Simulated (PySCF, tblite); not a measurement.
**C11H9N: geometry, infrared bands and NMR shifts**

Wanted: the infrared bands and NMR shifts of C11H9N (`c1ccc([C@@]23[C@@H]4[C@H]5[C@@H]4[C@@H]2[C@H]53)nc1`), by calculation.

Computed with tblite 0.8.0 and PySCF 2.14.0, with density-fitted response routines of our own, on a single molecule in the gas phase. Atoms are numbered from 0 throughout.

### Step 1. The molecule as given

21 atoms, charge 0, multiplicity 1; geometry from: force field or distance geometry start.

Bonds of the start (Å): C0–C1 1.40, C1–C2 1.37, C2–C3 1.40, C3–C4 1.45, C4–C5 1.49, C5–C6 1.49, C6–C7 1.49, C7–C8 1.50, C8–C9 1.50, C3–N10 1.36, N10–C11 1.35, C11–C0 1.39, C8–C4 1.49, C9–C4 1.49, C7–C5 1.48, C9–C6 1.50, C0–H12 1.07, C1–H13 1.09, C2–H14 1.09, C5–H15 1.06, C6–H16 1.06, C7–H17 1.07, C8–H18 1.06, C9–H19 1.06, C11–H20 1.09.

### Step 2. Optimising the geometry with GFN2-xTB

The job: settings as JSON, then the geometry in Å.

```
{"job": {"kind": "relax", "xc": "GFN2-xTB", "basis": "xTB"}, "charge": 0, "multiplicity": 1}
C      2.544100    -2.034500     1.026800
C      2.129000    -2.014000    -0.308800
C      1.110500    -1.171100    -0.684600
C      0.481100    -0.333000     0.244000
C     -0.604200     0.556800    -0.139100
C     -0.674800     1.745500    -1.040300
C     -1.795500     2.296200    -0.222300
C     -2.078800     1.413900    -1.384400
C     -2.002500     0.203000    -0.502500
C     -1.736500     1.092400     0.672600
N      0.876400    -0.359000     1.550100
C      1.879300    -1.192700     1.909700
H      3.329800    -2.678000     1.377800
H      2.621300    -2.663200    -1.030500
H      0.773100    -1.137400    -1.722000
H      0.039200     2.308900    -1.578700
H     -2.075500     3.312100    -0.081500
H     -2.600600     1.641900    -2.287000
H     -2.489600    -0.737200    -0.472700
H     -1.887700     0.917300     1.709700
H      2.152900    -1.151100     2.963100
```

Launch:

```console
$ OMP_NUM_THREADS=1 python probes_run.py task.json out
```

The driver reads the jobs from task.json and runs them one after another.

The log of the run:

```text
step      E/eV     max force
  0    -841.22239    2.168
  1    -841.40200    0.980
  2    -841.45569    0.483
  3    -841.47713    0.230
  4    -841.48245    0.170
  5    -841.48615    0.172
  6    -841.49129    0.150
  7    -841.49562    0.143
  8    -841.49865    0.109
  9    -841.50016    0.081
 10    -841.50080    0.051
 11    -841.50111    0.040
 12    -841.50134    0.034
 13    -841.50159    0.034
 14    -841.50187    0.044
 15    -841.50219    0.052
 16    -841.50255    0.045
 17    -841.50295    0.043
 18    -841.50334    0.042
 19    -841.50376    0.049
 20    -841.50424    0.053
 21    -841.50487    0.059
 22    -841.50563    0.062
 23    -841.50654    0.070
 24    -841.50769    0.104
 25    -841.50916    0.112
 26    -841.51072    0.084
 27    -841.51191    0.077
 28    -841.51281    0.069
 29    -841.51369    0.070
 30    -841.51494    0.099
 31    -841.51676    0.123
 32    -841.51880    0.122
 33    -841.52065    0.097
 34    -841.52245    0.108
 35    -841.52460    0.112
 36    -841.52735    0.135
 37    -841.53010    0.192
 38    -841.52960    0.197
 39    -841.53494    0.111
 40    -841.53727    0.101
 41    -841.54521    0.148
 42    -841.54799    0.132
 43    -841.55151    0.117
 44    -841.55308    0.111
 45    -841.55511    0.103
 46    -841.55701    0.121
 47    -841.55905    0.082
 48    -841.56028    0.083
 49    -841.56148    0.081
 50    -841.56254    0.071
 51    -841.56348    0.072
 52    -841.56452    0.084
 53    -841.56620    0.097
 54    -841.56864    0.133
 55    -841.57231    0.125
 56    -841.57601    0.125
 57    -841.58092    0.143
 58    -841.58332    0.128
 59    -841.58809    0.176
 60    -841.59066    0.178
 61    -841.59581    0.173
 62    -841.60022    0.159
 63    -841.60461    0.132
 64    -841.60771    0.120
 65    -841.61205    0.129
 66    -841.61497    0.163
 67    -841.61780    0.132
 68    -841.62056    0.103
 69    -841.62278    0.138
 70    -841.62400    0.086
 71    -841.62500    0.077
 72    -841.62563    0.051
 73    -841.62609    0.050
 74    -841.62637    0.030
 75    -841.62657    0.037
 76    -841.62673    0.036
 77    -841.62687    0.028
 78    -841.62695    0.020
 79    -841.62702    0.016
 80    -841.62707    0.018
 81    -841.62713    0.017
 82    -841.62719    0.017
 83    -841.62725    0.021
 84    -841.62731    0.018
 85    -841.62736    0.018
 86    -841.62742    0.020
 87    -841.62750    0.021
 88    -841.62763    0.026
 89    -841.62780    0.031
 90    -841.62796    0.027
 91    -841.62811    0.025
 92    -841.62823    0.018
 93    -841.62832    0.021
 94    -841.62838    0.015
 95    -841.62841    0.013
 96    -841.62843    0.010
 97    -841.62845    0.007
```

Relaxation path: (not every step is listed)

```csv
step,energy from step 0 (eV),largest force (eV/Å)
0,0.0000,2.1684
1,-0.1796,0.9802
2,-0.2333,0.4833
3,-0.2547,0.2303
4,-0.2601,0.1701
5,-0.2638,0.1719
6,-0.2689,0.1500
7,-0.2732,0.1429
8,-0.2763,0.1092
16,-0.2802,0.0455
24,-0.2853,0.1042
32,-0.2964,0.1222
40,-0.3149,0.1006
48,-0.3379,0.0831
56,-0.3536,0.1245
64,-0.3853,0.1195
72,-0.4032,0.0505
80,-0.4047,0.0178
88,-0.4052,0.0259
92,-0.4058,0.0185
93,-0.4059,0.0210
94,-0.4060,0.0153
95,-0.4060,0.0127
96,-0.4060,0.0097
97,-0.4061,0.0068
```

Distances of close pairs at the start and the end, largest changes first:

```csv
bond,before (Å),after (Å),change (Å)
C4–C5,1.493,1.541,+0.048
C7–C8,1.500,1.538,+0.038
C6–C9,1.501,1.538,+0.037
C4–C8,1.487,1.522,+0.034
N10–C11,1.353,1.319,-0.034
C3–N10,1.365,1.334,-0.031
C4–C9,1.493,1.522,+0.030
C5–C7,1.483,1.505,+0.022
```

The end geometry stands in the next job.

### Step 3. Infrared spectrum with GFN2-xTB

The job: settings as JSON, then the geometry in Å.

```
{"job": {"kind": "ir", "xc": "GFN2-xTB", "basis": "xTB"}, "charge": 0, "multiplicity": 1}
C      2.445407    -2.115410     1.011065
C      2.552225    -1.501203    -0.228645
C      1.550523    -0.643187    -0.638671
C      0.463728    -0.423003     0.213226
C     -0.614320     0.473199    -0.160213
C     -0.894092     1.328480    -1.411343
C     -1.626210     2.335686    -0.565377
C     -2.375089     1.185992    -1.183366
C     -2.111914     0.344169     0.076733
C     -1.368401     1.485926     0.690316
N      0.364075    -1.016236     1.403502
C      1.327738    -1.833646     1.781015
H      3.206717    -2.790875     1.368927
H      3.406189    -1.690172    -0.863800
H      1.596997    -0.145257    -1.594606
H     -0.345396     1.461670    -2.325760
H     -1.740348     3.395893    -0.694952
H     -3.186697     1.176517    -1.886858
H     -2.646477    -0.467027     0.532624
H     -1.206941     1.741630     1.720094
H      1.193367    -2.286205     2.755620
```

The log of the run:

```text
mode    cm-1     km/mol
  1      38.5      1.10
  2      90.1      0.81
  3     115.7      0.48
  4     237.1      0.23
  5     328.3      0.07
  6     368.9      2.99
  7     404.2      2.33
  8     480.8      0.77
  9     596.8      1.76
 10     640.7      0.43
 11     671.6      6.45
 12     707.0      1.25
 13     763.2     19.45
 14     773.7      0.18
 15     805.6      6.87
 16     853.2      6.03
 17     864.0      0.60
 18     877.1      4.78
 19     879.3      0.68
 20     907.8      0.12
 21     914.9      0.12
 22     920.3      2.32
 23     931.7      0.05
 24     940.4      8.82
 25     951.9      0.25
 26     967.3      0.35
 27     977.3     10.80
 28     986.6     12.97
 29    1022.9     19.09
 30    1026.9      0.33
 31    1050.8     15.83
 32    1080.8      4.84
 33    1093.8      1.62
 34    1111.1      0.22
 35    1123.5      1.84
 36    1152.6     33.22
 37    1166.6      0.38
 38    1199.0      2.72
 39    1216.9      0.45
 40    1243.6      9.98
 41    1284.9      7.74
 42    1313.0      3.23
 43    1385.3      0.02
 44    1393.6     11.49
 45    1428.6     10.13
 46    1484.5    114.88
 47    1555.6     20.32
 48    1584.8    131.35
 49    3048.1     40.73
 50    3067.2     30.53
 51    3093.0     61.04
 52    3095.6     25.13
 53    3109.5     34.01
 54    3113.6     17.25
 55    3127.0     86.08
 56    3130.4     41.35
 57    3138.2     31.51
```

The strongest bands and the atoms that carry them (share of the mass-weighted mode):

```csv
cm⁻¹,km/mol,atoms
1153,33.2,"H12 19 %, C3 15 %, C5 13 %"
1484,114.9,"C4 42 %, C3 30 %"
1585,131.3,"C11 27 %, C2 25 %, C1 18 %"
3048,40.7,H20 92 %
3093,61.0,"H12 53 %, H14 39 %"
3110,34.0,H15 75 %
3127,86.1,"H17 39 %, H16 37 %, H15 15 %"
3130,41.4,"H19 49 %, H18 35 %"
```

### Step 4. NMR shieldings: PBE0/pcSseg-1

Same as in step 3 but for these lines:

```diff
@@ -1,2 +1,2 @@
-{"job": {"kind": "ir", "xc": "GFN2-xTB", "basis": "xTB"}, "charge": 0, "multiplicity": 1}
+{"job": {"kind": "nmr", "xc": "PBE0", "basis": "pcSseg-1"}, "charge": 0, "multiplicity": 1}
 C      2.445407    -2.115410     1.011065
```

Level: GIAO PBE0/pcSseg-1 NMR shielding, non-relativistic, gas phase.

The log of the run:

```text
coarse grid: 18592 points
cycle   1  E = -478.4278513202  dE =  2.862e+00  |g| = 4.048e-01  |ddm| = 4.779e+00
cycle   2  E = -478.4238840516  dE =  3.967e-03  |g| = 4.659e-01  |ddm| = 1.423e+00
cycle   3  E = -478.4735881052  dE = -4.970e-02  |g| = 7.327e-02  |ddm| = 6.848e-01
cycle   4  E = -478.4742712842  dE = -6.832e-04  |g| = 4.456e-02  |ddm| = 1.029e-01
cycle   5  E = -478.4747120945  dE = -4.408e-04  |g| = 1.225e-02  |ddm| = 6.992e-02
cycle   6  E = -478.4747475542  dE = -3.546e-05  |g| = 4.271e-03  |ddm| = 2.040e-02
cycle   7  E = -478.4747521492  dE = -4.595e-06  |g| = 6.814e-04  |ddm| = 5.948e-03
final grid: 182632 points
cycle   8  E = -478.5461870540  dE = -6.615e-05  |g| = 9.465e-03  |ddm| = 9.229e-02
cycle   9  E = -478.5461773185  dE =  9.736e-06  |g| = 1.167e-02  |ddm| = 3.730e-02
cycle  10  E = -478.5462098286  dE = -3.251e-05  |g| = 1.554e-03  |ddm| = 1.933e-02
cycle  11  E = -478.5462103994  dE = -5.709e-07  |g| = 4.755e-04  |ddm| = 2.221e-03
cycle  12  E = -478.5462104498  dE = -5.037e-08  |g| = 1.615e-04  |ddm| = 6.944e-04
cycle  13  E = -478.5462104561  dE = -6.357e-09  |g| = 3.210e-05  |ddm| = 2.458e-04
cycle  14  E = -478.5462104564  dE = -2.283e-10  |g| = 8.974e-06  |ddm| = 5.070e-05
converged SCF energy = -478.5462104564

GIAO shielding tensors (ppm)
atom      isotropic    diamagn.    paramagn.     s11        s22        s33       span
  0 C       64.121     257.698    -193.577    -44.505     58.821    178.048    222.553
  1 C       45.718     250.771    -205.052    -69.941     26.279    180.817    250.757
  2 C       62.751     253.254    -190.503    -50.289     59.401    179.140    229.428
  3 C       18.669     245.929    -227.260    -76.562    -15.206    147.776    224.338
  4 C      141.757     231.488     -89.731    108.317    111.949    205.006     96.689
  5 C      157.134     228.007     -70.873    124.772    133.050    213.578     88.806
  6 C      161.085     258.136     -97.051    128.360    137.434    217.463     89.103
  7 C      161.167     258.313     -97.145    128.384    137.655    217.462     89.078
  8 C      141.723     241.272     -99.548    107.649    127.662    189.859     82.210
  9 C      141.582     241.268     -99.687    107.268    127.699    189.778     82.511
 10 N      -69.409     328.420    -397.828   -370.648   -145.754    308.176    678.823
 11 C       31.875     246.776    -214.901    -77.748     27.002    146.371    224.119
 12 H       24.678      28.609      -3.932     22.105     24.742     27.187      5.082
 13 H       23.846      29.124      -5.278     20.805     23.725     27.008      6.203
 14 H       24.239      32.220      -7.981     21.050     21.571     30.094      9.044
 15 H       29.101      29.004       0.097     24.126     25.946     37.229     13.103
 16 H       29.397      34.600      -5.203     24.649     25.627     37.916     13.266
 17 H       29.394      34.645      -5.251     24.669     25.606     37.907     13.238
 18 H       28.757      31.947      -3.191     24.401     26.388     35.481     11.080
 19 H       28.797      31.926      -3.129     24.471     26.443     35.476     11.005
 20 H       23.090      28.687      -5.597     18.765     24.028     26.476      7.711
```

Wall time 51 s (1 thread of Arm Neoverse V2, shared host); peak memory 1.1 GiB.

The references, computed at this level on geometries of the same kind, shield at (ppm): ¹H TMS 31.72, ¹³C TMS 186.9, ¹⁵N NH3 267.7. Their shielding less the atom's gives the shift. The references are single molecules in the gas phase, so shifts against H2O, NH3, PH3, H3PO4 or CFCl3 are not on the usual liquid scales and can be off by tens of ppm. Atoms listed in one row are averaged.

```csv
atoms,environment,σ (ppm),δ (ppm),δ scaled to CDCl3
C3,substituted aromatic carbon next to a ring nitrogen,18.7,168.3,162.3
C11,aromatic CH next to a ring nitrogen,31.9,155.1,149.4
C1,aromatic CH,45.7,141.2,135.9
C2,aromatic CH,62.8,124.2,119.3
C0,aromatic CH,64.1,122.8,117.9
"C8, C9",three-membered-ring carbon,141.7,45.3,42.3
C4,three-membered-ring carbon,141.8,45.2,42.2
C5,three-membered-ring carbon,157.1,29.8,27.2
"C6, C7",three-membered-ring carbon,161.1,25.8,23.3
H20,hydrogen on an aromatic CH next to a ring nitrogen,23.09,8.63,8.24
H13,hydrogen on an aromatic CH,23.85,7.87,7.53
H14,hydrogen on an aromatic CH,24.24,7.48,7.16
H12,hydrogen on an aromatic CH,24.68,7.04,6.74
"H18, H19",hydrogen on a three-membered-ring carbon,28.78,2.94,2.88
H15,hydrogen on a three-membered-ring carbon,29.10,2.62,2.57
"H16, H17",hydrogen on a three-membered-ring carbon,29.40,2.32,2.29
N10,pyridine-type ring nitrogen,-69.4,337.1,–
```

The scaled column applies a straight-line fit of computed shieldings to shifts measured in CDCl3 (root-mean-square error 0.16 ppm for H, 1.9 ppm for C).

Charges from the same density, by scheme (e):

```csv
atoms,Mulliken,IAO,Hirshfeld,ESP fit
C0,-0.18,-0.20,-0.06,-0.52
C1,0.00,-0.12,-0.03,0.19
C2,-0.09,-0.19,-0.06,-0.66
C3,0.15,0.14,0.06,0.94
C4,-0.14,0.00,0.00,-0.35
C5,-0.04,-0.16,-0.05,-0.09
"C6, C7",-0.05,-0.15,-0.05,-0.09
"C8, C9",0.00,-0.13,-0.04,-0.13
N10,-0.46,-0.30,-0.16,-0.70
C11,0.16,-0.01,0.01,0.37
```

Mayer bond orders: C0–C1 1.42, C1–C2 1.45, C2–C3 1.32, C3–C4 1.02, C4–C5 0.92, C5–C6 0.90, C6–C7 0.91, C7–C8 0.90, C8–C9 0.90, C3–N10 1.52, N10–C11 1.51, C11–C0 1.39, C8–C4 0.87, C9–C4 0.87, C7–C5 0.90, C9–C6 0.90.

Ring of atoms C0, C1, C2, C3, N10, C11: NICS(0) -6.5, NICS(1) -10.5, NICS(1)zz -25.9 ppm (means of both faces).

Ring of atoms C4, C5, C6, C9: NICS(0) -2.1, NICS(1) -8.9, NICS(1)zz -6.0 ppm (means of both faces; NICS(1) differs between them: -22.1 and 4.4).

The two faces differ (NICS(1)zz -26.9 and 15.0 ppm).

Ring of atoms C4, C5, C7, C8: NICS(0) -2.1, NICS(1) -8.8, NICS(1)zz -5.9 ppm (means of both faces; NICS(1) differs between them: -22.1 and 4.4).

The two faces differ (NICS(1)zz -26.9 and 15.0 ppm).

### Step 5. Outcome

```
                                                               quantity                                                          value
                              strongest single infrared mode (GFN2-xTB)                                          1585 cm⁻¹, 131 km/mol
                                           zero-point energy (GFN2-xTB)                                                 102.7 kcal/mol
¹³C shifts against TMS (PBE0/pcSseg-1, means over atoms taken as alike)  168.3, 155.1, 141.2, 124.2, 122.8, 45.3, 45.2, 29.8, 25.8 ppm
 ¹H shifts against TMS (PBE0/pcSseg-1, means over atoms taken as alike)                   8.63, 7.87, 7.48, 7.04, 2.94, 2.62, 2.32 ppm
                                 ¹⁵N shifts against NH3 (PBE0/pcSseg-1)                                                      337.1 ppm
```

Over 97 steps the energy fell by 0.406 eV; of the close pairs, C4–C5 changed most, 1.493 to 1.541 Å. No mode is imaginary among the 57: a minimum at this level. The strongest single mode, at 1585 cm⁻¹, is spread over several atoms, C11, C2, C1 among them. Unscaled tight-binding wavenumbers are off by several per cent, some by more. Its intensities can rank the bands wrongly. At PBE0/pcSseg-1: The largest span, 679 ppm, is at N10, where the paramagnetic term is -398 ppm. NICS(1)zz of -26 ppm above the planar ring from C0 marks a diatropic (aromatic) ring current.
